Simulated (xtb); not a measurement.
# [AlF4]− (fluoroaluminate) at GFN1-xTB

Aim: the vertical ionisation energy of [AlF4]− (fluoroaluminate) at GFN1-xTB, from 2 runs. 

Program for the calculation: xtb 6.7.1.

3 further runs of the same task are left out: 3 set aside as unsound or not needed.

### Step 1. The structure to begin with

[AlF4]−: 5 atoms, total charge -1, spin state singlet. SMILES: `[F][Al-]([F])([F])[F]`. The coordinates come from a PBE0-D4/def2-TZVPD relaxation.

Bond lengths: F1–Al2 1.689 Å, Al2–F3 1.689 Å, Al2–F4 1.689 Å, Al2–F5 1.689 Å. Angles: F1–Al2–F3 109.5°, F1–Al2–F4 109.5°, F1–Al2–F5 109.5°, F3–Al2–F4 109.5°, F3–Al2–F5 109.5°, F4–Al2–F5 109.5°.

### Step 2. Energy and gradient at GFN1-xTB

.CHRG reads:

```
-1
```

.UHF reads:

```
0
```

in.coord reads:

```
$coord angs
    -0.1015000    -0.2940000     1.6600000  F
    -0.0000000     0.0000000     0.0000000  Al
    -1.3430000     0.8958000    -0.4962000  F
     0.0345000    -1.4699000    -0.8310000  F
     1.4099000     0.8681000    -0.3328000  F
$end
```

Command:

```
$ xtb --gfn 1 --grad --json -- in.coord > out.txt 2> xtb.err
```

The program printed, cut to the lines that bear on the results:

```text
* xtb version 6.7.1
[...]
          :  # basis functions                  26          :
[...]
          :  # electrons                        32          :
[...]
          :  Hamiltonian                  GFN1-xTB          :
[...]
          :  net charge                         -1          :
          :  unpaired electrons                  0          :
[...]
   *** convergence criteria satisfied after 7 iterations ***
[...]
         ::                     SUMMARY                     ::
         :::::::::::::::::::::::::::::::::::::::::::::::::::::
         :: total energy             -22.401615077791 Eh    ::
         :: gradient norm              0.002405287938 Eh/a0 ::
         :: HOMO-LUMO gap              6.127165914379 eV    ::
         ::.................................................::
         :: SCC energy               -22.424321381686 Eh    ::
         :: -> electrostatic           0.219253266299 Eh    ::
         :: repulsion energy           0.023510779068 Eh    ::
         :: dispersion energy         -0.000804475173 Eh    ::
         :: halogen bond corr.         0.000000000000 Eh    ::
         :: add. restraining           0.000000000000 Eh    ::
         :: total charge              -1.000000000000 e     ::
         :::::::::::::::::::::::::::::::::::::::::::::::::::::
[...]
        16        2.0000           -0.2857535              -7.7757 (HOMO)
        17                         -0.0605843              -1.6486 (LUMO)
[...]
     #   Z sym  total        # sym  WBO       # sym  WBO       # sym  WBO
 ---------------------------------------------------------------------------
     1   9 F    1.046 --     2 Al   0.959
     2  13 Al   3.835 --     5 F    0.959     3 F    0.959     1 F    0.959
                             4 F    0.959
     3   9 F    1.046 --     2 Al   0.959
     4   9 F    1.046 --     2 Al   0.959
     5   9 F    1.046 --     2 Al   0.959
 ---------------------------------------------------------------------------
[...]
          | TOTAL ENERGY              -22.401615077791 Eh   |
          | GRADIENT NORM               0.002405287938 Eh/α |
          | HOMO-LUMO GAP               6.127165914379 eV   |
           -------------------------------------------------
[...]
```

Standard error:

```text
normal termination of xtb
```

Run time: 0.038 s. Hardware: 1 thread of Intel Xeon Platinum 8259CL at 2.50GHz (Skylake/Cascade Lake), shared host.

### Step 3. Doublet neutral AlF4 at the same level

coord reads:

```
$coord angs
    -0.1015000    -0.2940000     1.6600000  F
    -0.0000000     0.0000000     0.0000000  Al
    -1.3430000     0.8958000    -0.4962000  F
     0.0345000    -1.4699000    -0.8310000  F
     1.4099000     0.8681000    -0.3328000  F
$end
```

Command:

```
$ xtb coord --gfn1 --grad -u 1 | tee run.log
```

The program printed, cut to the lines that bear on the results:

```text
* xtb version 6.7.1
[...]
          :  # basis functions                  26          :
[...]
          :  # electrons                        31          :
[...]
          :  Hamiltonian                  GFN1-xTB          :
[...]
          :  net charge                          0          :
          :  unpaired electrons                  1          :
[...]
   *** convergence criteria satisfied after 15 iterations ***
[...]
         ::                     SUMMARY                     ::
         :::::::::::::::::::::::::::::::::::::::::::::::::::::
         :: total energy             -21.977892097522 Eh    ::
         :: gradient norm              0.019353424709 Eh/a0 ::
         :: HOMO-LUMO gap              6.492537829298 eV    ::
         ::.................................................::
         :: SCC energy               -22.000598401417 Eh    ::
         :: -> electrostatic           0.044823293400 Eh    ::
         :: repulsion energy           0.023510779068 Eh    ::
         :: dispersion energy         -0.000804475173 Eh    ::
         :: halogen bond corr.         0.000000000000 Eh    ::
         :: add. restraining           0.000000000000 Eh    ::
         :: total charge               0.000000000126 e     ::
         :::::::::::::::::::::::::::::::::::::::::::::::::::::
[...]
        16        1.7467           -0.5680001             -15.4561 (HOMO)
        17                         -0.3294038              -8.9635 (LUMO)
[...]
     #   Z sym  total        # sym  WBO       # sym  WBO       # sym  WBO
 ---------------------------------------------------------------------------
     1   9 F    0.965 --     2 Al   0.899
     2  13 Al   3.597 --     5 F    0.899     1 F    0.899     4 F    0.899
                             3 F    0.899
     3   9 F    0.965 --     2 Al   0.899
     4   9 F    0.965 --     2 Al   0.899
     5   9 F    0.965 --     2 Al   0.899
 ---------------------------------------------------------------------------
[...]
          | TOTAL ENERGY              -21.977892097522 Eh   |
          | GRADIENT NORM               0.019353424709 Eh/α |
          | HOMO-LUMO GAP               6.492537829298 eV   |
           -------------------------------------------------
[...]
```

Standard error:

```text
normal termination of xtb
```

It took 0.038 s on 1 thread of Intel Xeon Platinum 8259CL at 2.50GHz (Skylake/Cascade Lake), shared host.

### Step 4. Results

Level: GFN1-xTB.

```
                                           quantity         value
                      singlet [AlF4]−: total energy  -22.40162 Eh
                       singlet [AlF4]−: HOMO energy      -7.78 eV
                       singlet [AlF4]−: LUMO energy      -1.65 eV
                     singlet [AlF4]−: HOMO–LUMO gap       6.13 eV
                 singlet [AlF4]−: dispersion energy  -2.11 kJ/mol
          singlet [AlF4]−: largest force on an atom    0.062 eV/Å
                 doublet neutral AlF4: total energy  -21.97789 Eh
                doublet neutral AlF4: dipole moment        0.00 D
  doublet neutral AlF4: HOMO energy (partly filled)     -15.46 eV
                  doublet neutral AlF4: LUMO energy      -8.96 eV
            doublet neutral AlF4: dispersion energy  -2.11 kJ/mol
     doublet neutral AlF4: largest force on an atom    0.498 eV/Å
vertical detachment energy (to the doublet neutral)     11.530 eV
```

In words: Removing an electron at fixed nuclei costs 11.53 eV (266 kcal/mol). xTB total energies overstate such differences by several eV unless an empirical shift is taken off; none is applied here. Mulliken charges (singlet [AlF4]−) run from -0.41 on F1 to +0.64 on Al2.
